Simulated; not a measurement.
# Ca2Mg3Si: a trial structure relaxed

Aim: relax Ca2Mg3Si from this start, ZrCo3B2 type (P6/mmm, No. 191), and see where it ends.

Program: an electronic-structure code. Level of theory: DFT PBE, scalar-relativistic, plane waves, PAW. These are calculated values, not measurements.

## (1) The starting structure

It takes space group P6/mmm (No. 191, hexagonal). Conventional cell: a = 6.506 Å, b = 6.506 Å, c = 4.071 Å, α = 90.00°, β = 90.00°, γ = 120.00°. Ca (site symmetry -6m2) has 6 Mg at 2.77 Å and 3 Ca at 3.76 Å and 3 Si at 3.76 Å as nearest neighbours. Around Mg (site symmetry mmm) lie 4 Ca at 2.77 Å and 4 Mg at 3.25 Å and 4 Si at 3.84 Å. Around Si (site symmetry 6/mmm) lie 6 Ca at 3.76 Å and 12 Mg at 3.84 Å.

As a file:

```cif
data_structure
_symmetry_space_group_name_H-M 'P6/mmm'
_symmetry_Int_Tables_number 191
_cell_length_a 6.5057
_cell_length_b 6.5057
_cell_length_c 4.0709
_cell_angle_alpha 90.000
_cell_angle_beta 90.000
_cell_angle_gamma 120.000
_cell_volume 149.22
loop_
_atom_site_label
_atom_site_type_symbol
_atom_site_symmetry_multiplicity
_atom_site_Wyckoff_symbol
_atom_site_fract_x
_atom_site_fract_y
_atom_site_fract_z
_atom_site_occupancy
Ca1 Ca 2 c 0.33333 0.66667 0.00000 1
Mg1 Mg 3 g 0.50000 0.00000 0.50000 1
Si1 Si 1 a 0.00000 0.00000 0.00000 1
```

## (2) Probe: one point at the start

File input.yaml:

```yaml
crystal:
  lattice:
    - [6.5057325118, 0.0, 0.0]
    - [-3.2528662559, 5.6341296253, 0.0]
    - [0.0, 0.0, 4.0709329108]
  atoms:
    - { symbol: Ca, position: [0.3333333333, 0.6666666667, 0.0] }
    - { symbol: Ca, position: [0.6666666667, 0.3333333333, 0.0] }
    - { symbol: Mg, position: [0.5, 0.0, 0.5] }
    - { symbol: Mg, position: [0.5, 0.5, 0.5] }
    - { symbol: Mg, position: [0.0, 0.5, 0.5] }
    - { symbol: Si, position: [0.0, 0.0, 0.0] }
basis:
  ecutwfc: 420
kpoints:
  mp_grid: { grid: [3, 3, 4] }
hamiltonian:
  xc: pbe
scf:
  occupations: { method: gaussian, width: 0.1 }
  lower_state_search: "off"
output:
  forces: true
  stress: true
  eigenvalues: true
```

Run with:

```console
$ dft run input.yaml --threads 1 --pin off --max-ram 2560MiB --backend cpu --events-out ev --progress --plain --runs-dir out
```

Output, cut to the lines that bear on the results:

```text
[...]
SCF converged after 8 iterations
Free energy (F): -10034.773694 eV
[...]
E sigma→0 (E₀):  -10034.762532 eV
Entropy (-TS):   -0.022326 eV (-3.721 meV/atom)
Fermi energy:    6.217821 eV
[...]
--- Forces (eV/Å), atoms counted from 1 ---
  atom   1  Ca    -0.00000000    -0.00000000     0.00000000
  atom   2  Ca    -0.00000000     0.00000000     0.00000000
  atom   3  Mg     0.00000000    -0.00000000     0.00000000
  atom   4  Mg     0.00000000     0.00000000     0.00000000
  atom   5  Mg     0.00000000    -0.00000000     0.00000000
  atom   6  Si    -0.00000000    -0.00000000     0.00000000
[...]
--- Stress (GPa, compression-positive) ---
        3.616542       0.000000       0.000000
        0.000000       3.616542       0.000000
        0.000000       0.000000      24.211345
  P = ⅓ Tr σ = 10.4815 GPa (104.815 kbar)
--- Band table (eV; the first three rows and the last of 9) ---
[...]
```

Run time: 3.5 s. Hardware: 1 thread of Arm Neoverse V1, shared host; peak memory 0.36 GiB.

From the probe: pressure 10.5 GPa, largest force 0.00 eV/Å, gap on this mesh none (metal). Stress or forces are large, so a loose relaxation on a coarse mesh comes first.

## (3) Rough relaxation on the coarse mesh

input.yaml, as its differences from that of step 2:

```diff
@@ -25 +25,6 @@
   eigenvalues: true
+relax:
+  adjacent_minimum: "off"
+  f_tol: 0.04
+  max_steps: 70
+  cell: { stress_tol: 0.4 }
```

Run with:

```console
$ dft run input.yaml --threads 1 --pin off --max-ram 2560MiB --backend cpu --events-out ev --progress --plain --runs-dir out
```

Output:

```text
Warning: RAYON_NUM_THREADS=1 ignored (pool sized by the plan → 1); use --threads N
Engine: dft, aarch64-unknown-linux-gnu
Pseudopotentials: kind: paw
Pseudopotential: Ca, paw, valence charge 10, recommended cutoff 420 eV (normal), Ca.paw
Pseudopotential: Mg, paw, valence charge 10, recommended cutoff 420 eV (normal), Mg.paw
Pseudopotential: Si, paw, valence charge 4, recommended cutoff 420 eV (normal), Si.paw
Functional definition: PBE
  parameter kappa = 0.804
  parameter beta = 0.06672455060314922
  exchange = pbe_x(kappa = kappa, mu = beta*pi^2/3)
  correlation = pbe_c(beta = beta)
Crystal: 6 atoms, lattice volume = 149.217 Å³
Basis set: ecut = 420 eV, 2905 PW (Γ), exchange–correlation on 90×90×60 points (8 copies of the dense FFT grid, shifted against one another)
Bands: 33, of which v1, the nominal top of the filled ones, is band 27 counted from 1 (26 counted from 0)
Symmetry: 24 space group operations
Space group: P6/mmm (ITA 191), of the structure as read, at distance tolerance 5.3e-5 Å
k-points: 9 of 36
Non-local potential: Ca, projectors of the file, l = 0: 3, l = 1: 2, l = 2: 2
Non-local potential: Mg, projectors of the file, l = 0: 3, l = 1: 2, l = 2: 1
Non-local potential: Si, projectors of the file, l = 0: 2, l = 1: 2, l = 2: 2
PAW form: soft (Blöchl's): semilocal exchange-correlation on the pseudo side does not see the compensation charge
PAW one-centre angular grid: Ca, 110 points (default); XC on 64 Gauss nodes
PAW one-centre angular grid: Mg, 110 points (default); XC on 64 Gauss nodes
PAW one-centre angular grid: Si, 110 points (default); XC on 64 Gauss nodes
Initial density: superposition of atomic densities (neutral atoms: chi_scale 0, normalization atom), corrected by the library's trained network
Initial wavefunctions: pseudopotential atomic-orbital guess
Functional: x = pbe(κ = 0.804, μ = 0.2195149727645171), c = pbe(β = 0.06672455060314922)
SCF iter   1: F=—  HF=-10034.782003 eV  |F-HF|=—  |Δ(HF+E_count)|=         —  Δρ=3.10e-3  dr2=4.12e-2  ethr=1.77e-3  ⟨swp⟩=9.2  Hψ=1527  notcnv=0
preconditioner: auto → Kerker (q_TF=auto, 2.303 Å⁻¹)  [metal: Δε(μ)=0.061 eV  Ē_g=3.771 eV  σ=0.100 eV  W_gap=0.33  n_scr=32 (ndim 8)  ℏωp=11.4 eV  f_vac=0.000  D(μ)=4.49/eV (n_scr^D=32)]
SCF iter   2: F=—  HF=-10034.776871 eV  |F-HF|=—  |Δ(HF+E_count)|=   5.13e-3  Δρ=1.92e-3  dr2=1.34e-2  ethr=7.62e-5  ⟨swp⟩=1.4  Hψ=373  notcnv=0
SCF iter   3: F=—  HF=-10034.774125 eV  |F-HF|=—  |Δ(HF+E_count)|=   2.75e-3  Δρ=6.88e-4  dr2=2.08e-3  ethr=2.49e-5  ⟨swp⟩=2.0  Hψ=346  notcnv=0  defer=1
SCF iter   4: F=—  HF=-10034.773702 eV  |F-HF|=—  |Δ(HF+E_count)|=   4.23e-4  Δρ=2.22e-4  dr2=1.22e-4  ethr=3.85e-6  ⟨swp⟩=2.0  Hψ=352  notcnv=0
SCF iter   5: F=—  HF=-10034.773717 eV  |F-HF|=—  |Δ(HF+E_count)|=   1.46e-5  Δρ=7.95e-5  dr2=1.89e-5  ethr=2.25e-7  ⟨swp⟩=2.0  Hψ=345  notcnv=0
SCF iter   6: F=—  HF=-10034.773695 eV  |F-HF|=—  |Δ(HF+E_count)|=   2.23e-5  Δρ=1.84e-5  dr2=1.84e-6  ethr=3.49e-8  ⟨swp⟩=2.0  Hψ=332  notcnv=0
SCF iter   7: F=—  HF=-10034.773694 eV  |F-HF|=—  |Δ(HF+E_count)|=   7.70e-8  Δρ=4.75e-6  dr2=1.04e-7  ethr=3.41e-9  ⟨swp⟩=2.3  Hψ=431  notcnv=0
SCF iter   8: F=-10034.773694 eV  HF=-10034.773694 eV  |F-HF|=2.29e-9  |Δ(HF+E_count)|=   8.10e-9  Δρ=1.59e-6  dr2=6.77e-9  ethr=1.85e-10  ⟨swp⟩=8.2  Hψ=1149  notcnv=0
SCF 1 converged in 8 iterations: F = -10034.773694 eV  dr2 = 6.77e-9
relax step   1: F+E_penalty+E_count = -10034.77369447 eV  Δ(F+E_penalty+E_count) = +0.000e0 eV  max|allowed force component| = 1.850e-17 eV/Å  Δτ_max = 0.0000 Å  P = +10.481 GPa  Ω = 149.217 Å³  (8 SCF iters, dr2 threshold 1.00e-7 eV, accepted)
Crystal: 6 atoms, lattice volume = 158.227 Å³
Basis set: ecut = 420 eV, 3051 PW (Γ), exchange–correlation on 90×90×60 points (8 copies of the dense FFT grid, shifted against one another)
Initial density: handed on by an earlier stage of this run
Initial wavefunctions: those handed on with the density
iter 1 solved again at ethr=2.95e-4 eV; its pass at ethr=3.10e-3 eV (dr2=1.60e-1 eV) is discarded
SCF iter   1: F=—  HF=-10035.829249 eV  |F-HF|=—  |Δ(HF+E_count)|=         —  Δρ=4.36e-3  dr2=1.60e-1  ethr=2.95e-4  ⟨swp⟩=1.2  Hψ=1545  notcnv=0
preconditioner: auto → Kerker (q_TF=auto, 2.281 Å⁻¹)  [metal: Δε(μ)=0.092 eV  Ē_g=3.767 eV  σ=0.100 eV  W_gap=0.46  n_scr=32 (ndim 8)  ℏωp=11.0 eV  f_vac=0.000  D(μ)=3.47/eV (n_scr^D=26)]
SCF iter   2: F=—  HF=-10035.807207 eV  |F-HF|=—  |Δ(HF+E_count)|=   2.20e-2  Δρ=2.09e-3  dr2=3.48e-2  ethr=2.95e-4  ⟨swp⟩=1.9  Hψ=319  notcnv=0
SCF iter   3: F=—  HF=-10035.800982 eV  |F-HF|=—  |Δ(HF+E_count)|=   6.23e-3  Δρ=5.94e-4  dr2=1.36e-3  ethr=6.45e-5  ⟨swp⟩=2.0  Hψ=338  notcnv=0
SCF iter   4: F=—  HF=-10035.800637 eV  |F-HF|=—  |Δ(HF+E_count)|=   3.45e-4  Δρ=1.27e-4  dr2=8.33e-5  ethr=2.52e-6  ⟨swp⟩=2.0  Hψ=403  notcnv=0
SCF iter   5: F=—  HF=-10035.800647 eV  |F-HF|=—  |Δ(HF+E_count)|=   1.05e-5  Δρ=4.44e-5  dr2=5.73e-6  ethr=1.54e-7  ⟨swp⟩=2.0  Hψ=416  notcnv=0
SCF iter   6: F=—  HF=-10035.800648 eV  |F-HF|=—  |Δ(HF+E_count)|=   1.18e-6  Δρ=1.35e-5  dr2=9.16e-7  ethr=1.11e-9  ⟨swp⟩=7.6  Hψ=1291  notcnv=0
SCF iter   7: F=-10035.800648 eV  HF=-10035.800648 eV  |F-HF|=2.26e-8  |Δ(HF+E_count)|=   1.99e-8  Δρ=3.98e-6  dr2=4.75e-8  ethr=1.11e-9  ⟨swp⟩=4.3  Hψ=934  notcnv=0
SCF 2 converged in 7 iterations: F = -10035.800648 eV  dr2 = 4.75e-8
relax step   2: F+E_penalty+E_count = -10035.80064822 eV  Δ(F+E_penalty+E_count) = -1.027e0 eV  max|allowed force component| = 1.850e-17 eV/Å  Δτ_max = 0.0000 Å  P = +7.184 GPa  Ω = 158.227 Å³  energy of the carried Pulay correction = -3.014e-4 eV  (7 SCF iters, dr2 threshold 6.00e-7 eV, accepted)
Crystal: 6 atoms, lattice volume = 165.503 Å³
Basis set: ecut = 420 eV, 3243 PW (Γ), exchange–correlation on 90×90×60 points (8 copies of the dense FFT grid, shifted against one another)
iter 1 solved again at ethr=1.38e-4 eV; its pass at ethr=3.10e-3 eV (dr2=7.44e-2 eV) is discarded
SCF iter   1: F=—  HF=-10036.604896 eV  |F-HF|=—  |Δ(HF+E_count)|=         —  Δρ=2.99e-3  dr2=7.50e-2  ethr=1.38e-4  ⟨swp⟩=1.9  Hψ=1582  notcnv=0
preconditioner: auto → Kerker (q_TF=auto, 2.264 Å⁻¹)  [metal: Δε(μ)=0.142 eV  Ē_g=3.765 eV  σ=0.100 eV  W_gap=0.49  n_scr=32 (ndim 8)  ℏωp=10.8 eV  f_vac=0.000  D(μ)=3.97/eV (n_scr^D=26)]
SCF iter   2: F=—  HF=-10036.594496 eV  |F-HF|=—  |Δ(HF+E_count)|=   1.04e-2  Δρ=1.52e-3  dr2=1.77e-2  ethr=1.38e-4  ⟨swp⟩=1.9  Hψ=311  notcnv=0
SCF iter   3: F=—  HF=-10036.591328 eV  |F-HF|=—  |Δ(HF+E_count)|=   3.17e-3  Δρ=4.42e-4  dr2=7.82e-4  ethr=3.27e-5  ⟨swp⟩=2.0  Hψ=342  notcnv=0
SCF iter   4: F=—  HF=-10036.591150 eV  |F-HF|=—  |Δ(HF+E_count)|=   1.78e-4  Δρ=8.61e-5  dr2=3.98e-5  ethr=1.45e-6  ⟨swp⟩=2.0  Hψ=370  notcnv=0
SCF iter   5: F=—  HF=-10036.591228 eV  |F-HF|=—  |Δ(HF+E_count)|=   7.77e-5  Δρ=3.14e-5  dr2=3.20e-6  ethr=7.38e-8  ⟨swp⟩=2.0  Hψ=386  notcnv=0
SCF iter   6: F=-10036.591229 eV  HF=-10036.591229 eV  |F-HF|=2.10e-7  |Δ(HF+E_count)|=   8.99e-7  Δρ=9.69e-6  dr2=4.79e-7  ethr=1.11e-9  ⟨swp⟩=7.1  Hψ=1226  notcnv=0
SCF 3 converged in 6 iterations: F = -10036.591229 eV  dr2 = 4.79e-7
relax step   3: F+E_penalty+E_count = -10036.59122854 eV  Δ(F+E_penalty+E_count) = -7.906e-1 eV  max|allowed force component| = 3.893e-17 eV/Å  Δτ_max = 0.0000 Å  P = +4.837 GPa  Ω = 165.503 Å³  energy of the carried Pulay correction = -5.224e-4 eV  (6 SCF iters, dr2 threshold 6.00e-7 eV, accepted)
[... from here on, the SCF cycles and remarks between the steps are left out ...]
relax step   4: F+E_penalty+E_count = -10037.21898413 eV  Δ(F+E_penalty+E_count) = -6.278e-1 eV  max|allowed force component| = 9.830e-18 eV/Å  Δτ_max = 0.0000 Å  P = +3.061 GPa  Ω = 171.025 Å³  energy of the carried Pulay correction = -6.723e-4 eV  (6 SCF iters, dr2 threshold 6.00e-7 eV, accepted)
relax step   5: F+E_penalty+E_count = -10037.87906577 eV  Δ(F+E_penalty+E_count) = -6.601e-1 eV  max|allowed force component| = 5.108e-18 eV/Å  Δτ_max = 0.0000 Å  P = +1.872 GPa  Ω = 171.384 Å³  energy of the carried Pulay correction = -6.430e-4 eV  (6 SCF iters, dr2 threshold 6.00e-7 eV, accepted)
relax step   6: F+E_penalty+E_count = -10038.47041649 eV  Δ(F+E_penalty+E_count) = -5.914e-1 eV  max|allowed force component| = 3.855e-19 eV/Å  Δτ_max = 0.0000 Å  P = +1.005 GPa  Ω = 171.237 Å³  energy of the carried Pulay correction = -5.962e-4 eV  (5 SCF iters, dr2 threshold 6.00e-7 eV, accepted)
relax step   7: F+E_penalty+E_count = -10038.89878781 eV  Δ(F+E_penalty+E_count) = -4.284e-1 eV  max|allowed force component| = 9.734e-18 eV/Å  Δτ_max = 0.0000 Å  P = +0.560 GPa  Ω = 168.752 Å³  energy of the carried Pulay correction = -4.700e-4 eV  (5 SCF iters, dr2 threshold 6.00e-7 eV, accepted)
relax step   8: F+E_penalty+E_count = -10039.09214660 eV  Δ(F+E_penalty+E_count) = -1.934e-1 eV  max|allowed force component| = 7.999e-18 eV/Å  Δτ_max = 0.0000 Å  P = +0.357 GPa  Ω = 165.183 Å³  energy of the carried Pulay correction = -3.051e-4 eV  (6 SCF iters, dr2 threshold 6.00e-7 eV, accepted)
relax step   9: F+E_penalty+E_count = -10039.09688346 eV  Δ(F+E_penalty+E_count) = -4.737e-3 eV  max|allowed force component| = 1.561e-17 eV/Å  Δτ_max = 0.0000 Å  P = -0.334 GPa  Ω = 167.697 Å³  energy of the carried Pulay correction = -3.786e-4 eV  (5 SCF iters, dr2 threshold 6.00e-7 eV, accepted)
relax step  10: F+E_penalty+E_count = -10039.29831073 eV  Δ(F+E_penalty+E_count) = -2.014e-1 eV  max|allowed force component| = 1.503e-17 eV/Å  Δτ_max = 0.0000 Å  P = +0.985 GPa  Ω = 167.697 Å³  stress off target by 3.27e0 GPa  SCF on the basis re-selected at this cell (its energy is not comparable with the rows above)  (6 SCF iters)
relax step  11: F+E_penalty+E_count = -10039.35611254 eV  Δ(F+E_penalty+E_count) = -5.780e-2 eV  max|allowed force component| = 2.506e-17 eV/Å  Δτ_max = 0.0000 Å  P = +0.509 GPa  Ω = 170.323 Å³  energy of the carried Pulay correction = -9.192e-5 eV  (5 SCF iters, dr2 threshold 6.00e-7 eV, accepted)
relax step  12: F+E_penalty+E_count = -10039.36111317 eV  Δ(F+E_penalty+E_count) = -5.001e-3 eV  max|allowed force component| = 6.939e-18 eV/Å  Δτ_max = 0.0000 Å  P = -0.635 GPa  Ω = 178.099 Å³  energy of the carried Pulay correction = -4.792e-4 eV  (6 SCF iters, dr2 threshold 6.00e-7 eV, accepted)
relax step  13: F+E_penalty+E_count = -10039.37103689 eV  Δ(F+E_penalty+E_count) = -9.924e-3 eV  max|allowed force component| = 1.041e-17 eV/Å  Δτ_max = 0.0000 Å  P = -0.038 GPa  Ω = 173.739 Å³  energy of the carried Pulay correction = -2.387e-4 eV  (5 SCF iters, dr2 threshold 6.00e-7 eV, accepted)
iter 1 solved again at ethr=7.56e-7 eV; its pass at ethr=3.10e-3 eV (dr2=4.08e-4 eV) is discarded
SCF iter   1: F=—  HF=-10039.371261 eV  |F-HF|=—  |Δ(HF+E_count)|=         —  Δρ=4.92e-5  dr2=4.94e-7  ethr=7.56e-7  ⟨swp⟩=3.0  Hψ=2141  notcnv=0
eigensolver tolerance schedule: the retry pair's looser diagonalisation over-reported the residual by 826.07 of it (diagonalisation noise at 0.25 of the residual, at the tolerance the schedule requests for it); recorded, not acted on — ethr = c·dr2/N_el stays at c = 1.0e-1
preconditioner: auto → Resta (q_TF=auto, 2.245 Å⁻¹)  ε∞=8.1  [insulator: Δε(μ)=0.101 eV  Ē_g=3.969 eV  σ=0.100 eV  W_gap=0.52  n_scr=28 (ndim 8)  ℏωp=10.5 eV  f_vac=0.002  D(μ)=3.94/eV (n_scr^D=20)  ε∞_Penn≈8.1]
SCF iter   2: F=—  HF=-10039.371303 eV  |F-HF|=—  |Δ(HF+E_count)|=   4.15e-5  Δρ=2.54e-5  dr2=2.11e-7  ethr=9.14e-10  ⟨swp⟩=2.3  Hψ=519  notcnv=0
SCF iter   3: F=—  HF=-10039.371310 eV  |F-HF|=—  |Δ(HF+E_count)|=   7.17e-6  Δρ=2.99e-6  dr2=2.68e-8  ethr=3.91e-10  ⟨swp⟩=2.0  Hψ=364  notcnv=0
SCF iter   4: F=—  HF=-10039.371310 eV  |F-HF|=—  |Δ(HF+E_count)|=   4.32e-8  Δρ=1.38e-6  dr2=5.30e-9  ethr=4.96e-11  ⟨swp⟩=2.0  Hψ=355  notcnv=0
SCF iter   5: F=-10039.371310 eV  HF=-10039.371310 eV  |F-HF|=8.00e-11  |Δ(HF+E_count)|=   1.17e-8  Δρ=2.56e-7  dr2=2.02e-10  ethr=7.11e-12  ⟨swp⟩=5.1  Hψ=1037  notcnv=0
SCF 14 converged in 5 iterations: F = -10039.371310 eV  dr2 = 2.02e-10
relax step  14: F+E_penalty+E_count = -10039.37131005 eV  Δ(F+E_penalty+E_count) = -2.732e-4 eV  max|allowed force component| = 1.118e-17 eV/Å  Δτ_max = 0.0000 Å  P = -0.038 GPa  Ω = 173.739 Å³  stress off target by 4.46e-2 GPa  SCF on the basis re-selected at this cell (its energy is not comparable with the rows above)  (5 SCF iters)
basis re-selected at this cell: Δ(F+E_penalty+E_count) = -2.732e-4 eV, ΔP = -0.001 GPa vs the last step (what re-selecting the basis moved, of the pressure what is left beyond the Pulay correction that the steps carried, after the strain that the cell walked since its last selection, with what the two solves' SCF thresholds leave and, on support functions, any second-order correction that the steps lacked; it is no measure of the basis error at this ecutwfc). This SCF's stress stands 4.46e-2 GPa from its target on what of the cell is left free (relax.cell.stress_tol is 4.00e-1 GPa) and its largest allowed force component is 1.12e-17 eV/Å (relax.f_tol is 4.00e-2 eV/Å): within both
SCF converged after 5 iterations
Free energy (F): -10039.371310 eV
Harris-Foulkes:  -10039.371310 eV  (|F-HF|=8.00e-11)
Internal energy: -10039.351601 eV  (E = F + TS)
E sigma→0 (E₀):  -10039.361455 eV
Entropy (-TS):   -0.019709 eV (-3.285 meV/atom)
Fermi energy:    5.185383 eV
--- Per-component energies (eV) ---
  E_band       = -1422.555021
  E_kinetic    = 814.481788
  E_local      = -7129.426356  (includes V_loc(G=0)·N_el)
  E_nonlocal   = 441.380067
  E_hartree    = 2580.525149
  E_xc         = -411.130133
  E_vxc        = -494.032486  (∫ρ·V_xc dr)
  E_paw        = -3106.415993  (= ΣΔE_a)
  E_vpaw       = -216.007934  (= ΣTr[D̂ρ^β])
  E_aug_tail   = -0.000014  (compensation charges beyond the density's cutoff)
  E_ewald      = -3228.766108
  E_smearing   = -0.019709  (= −TS)
  E_closure    = 0.000000  (closes the sum)
  Σ components = -10039.371310   (vs F -10039.371310, Δ=0.00e0)
--- Forces (eV/Å), atoms counted from 1 ---
  atom   1  Ca     0.00000000     0.00000000    -0.00000000
  atom   2  Ca     0.00000000    -0.00000000     0.00000000
  atom   3  Mg    -0.00000000     0.00000000     0.00000000
  atom   4  Mg    -0.00000000     0.00000000     0.00000000
  atom   5  Mg    -0.00000000    -0.00000000     0.00000000
  atom   6  Si     0.00000000     0.00000000     0.00000000
  max |Σ_I F_I| component: 2.31e-18 eV/Å
--- Stress (GPa, compression-positive) ---
       -0.035291       0.000000       0.000000
        0.000000      -0.035291      -0.000000
        0.000000      -0.000000      -0.044636
  P = ⅓ Tr σ = -0.0384 GPa (-0.384 kbar)
--- Band table (eV; the first three rows and the last of 9) ---
  k-point 0: bands = ["-70.9067", "-70.9020", "-70.9020", "-37.6867", "-37.6867", "-37.6712", "-37.6704", "-37.6644", "-37.6644", "-37.6642", "-37.6196", "-37.6196", "-36.3452", "-36.3031", "-17.4672", "-17.4672", "-17.3660", "-17.3134", "-17.2730", "-17.2730", "-1.9894", "0.6892", "3.6655", "3.6863", "3.6863", "3.8539", "5.1468", "5.1468", "6.1113", "6.2891", "6.2891", "7.3541", "7.5098"]
  k-point 1: bands = ["-70.9067", "-70.9020", "-70.9020", "-37.6867", "-37.6867", "-37.6711", "-37.6705", "-37.6644", "-37.6644", "-37.6642", "-37.6196", "-37.6196", "-36.3451", "-36.3032", "-17.4670", "-17.4670", "-17.3671", "-17.3136", "-17.2730", "-17.2730", "-1.8616", "0.4614", "3.6807", "3.8041", "3.8041", "4.1063", "5.0530", "5.0530", "6.0924", "6.2906", "6.2906", "6.4188", "6.4188"]
  k-point 2: bands = ["-70.9067", "-70.9020", "-70.9020", "-37.6867", "-37.6867", "-37.6711", "-37.6706", "-37.6644", "-37.6644", "-37.6642", "-37.6196", "-37.6196", "-36.3449", "-36.3032", "-17.4669", "-17.4669", "-17.3682", "-17.3139", "-17.2730", "-17.2730", "-1.7072", "0.2030", "3.8229", "3.9541", "3.9541", "4.4594", "4.9684", "4.9684", "5.5750", "5.8750", "5.8750", "6.2929", "6.2929"]
  k-point 8: bands = ["-70.9044", "-70.9044", "-70.9020", "-37.6837", "-37.6756", "-37.6756", "-37.6675", "-37.6675", "-37.6644", "-37.6452", "-37.6452", "-37.6226", "-36.3241", "-36.3241", "-17.4935", "-17.3710", "-17.3710", "-17.3410", "-17.3410", "-17.2471", "-1.3842", "1.6814", "1.6814", "2.5851", "2.8190", "2.8190", "5.9393", "5.9393", "6.3541", "6.5670", "6.5670", "6.7828", "7.1577"]
--- Relaxed structure (12 steps of the walk, 12 accepted, 2 SCFs on fresh bases) ---
  F+E_penalty+E_count = -10039.37131005 eV   max|allowed force component| = 1.118e-17 eV/Å   (the final SCF, on the basis selected at the relaxed cell)
  cell:  # Å, volume = 173.7391 Å³
    - [5.877609560533141, 0.0, 0.0]
    - [-2.9388047802665707, 5.090159192947991, 0.0]
    - [0.0, 0.0, 5.8071809931417455]
  atoms:
    - { symbol: Ca, position: [0.33333333333333337, 0.6666666666666669, 0.0] }
    - { symbol: Ca, position: [0.6666666666666667, 0.33333333333333337, 0.0] }
    - { symbol: Mg, position: [0.5, 8.30843455368959e-37, 0.5000000000000001] }
    - { symbol: Mg, position: [0.5, 0.5, 0.5000000000000001] }
    - { symbol: Mg, position: [0.0, 0.5, 0.5000000000000001] }
    - { symbol: Si, position: [-1.237524296303571e-35, 2.4331844050091093e-35, 0.0] }
```

It took 43 s on 1 thread of Arm Neoverse V1, shared host; peak memory 0.39 GiB.

Relaxation path:

| step | energy from step 1 (eV/cell) | largest force component (eV/Å) | pressure (GPa) | volume (Å³) |
| --- | --- | --- | --- | --- |
| 1 | 0.0000 | 0.0000 | 10.48 | 149.22 |
| 2 | -1.0270 | 0.0000 | 7.18 | 158.23 |
| 3 | -1.8175 | 0.0000 | 4.84 | 165.50 |
| 4 | -2.4453 | 0.0000 | 3.06 | 171.03 |
| 5 | -3.1054 | 0.0000 | 1.87 | 171.38 |
| 6 | -3.6967 | 0.0000 | 1.01 | 171.24 |
| 7 | -4.1251 | 0.0000 | 0.56 | 168.75 |
| 8 | -4.3185 | 0.0000 | 0.36 | 165.18 |
| 9 | -4.3232 | 0.0000 | -0.33 | 167.70 |
| 10 | -4.5246 | 0.0000 | 0.98 | 167.70 |
| 11 | -4.5824 | 0.0000 | 0.51 | 170.32 |
| 12 | -4.5874 | 0.0000 | -0.63 | 178.10 |
| 13 | -4.5973 | 0.0000 | -0.04 | 173.74 |
| 14 | -4.5976 | 0.0000 | -0.04 | 173.74 |

Step 1 is the start. Steps 10, 14 each repeat the geometry before them on a plane-wave basis chosen anew, so the energy can jump there without any move.

|  | before | after | change |
| --- | --- | --- | --- |
| a (Å) | 6.506 | 5.878 | -9.7 % |
| b (Å) | 6.506 | 5.878 | -9.7 % |
| c (Å) | 4.071 | 5.807 | +42.6 % |
| volume (Å³/atom) | 24.87 | 28.96 | +16.4 % |
| shortest distance (Å) | 2.770 | 2.939 | +6.1 % |
| space group (0.01 Å) | P6/mmm | P6/mmm | same |

Forces and stress were held to the start's 24 operations: a distortion of lower symmetry was not tested.

(Part 1 of 2 ends here.)
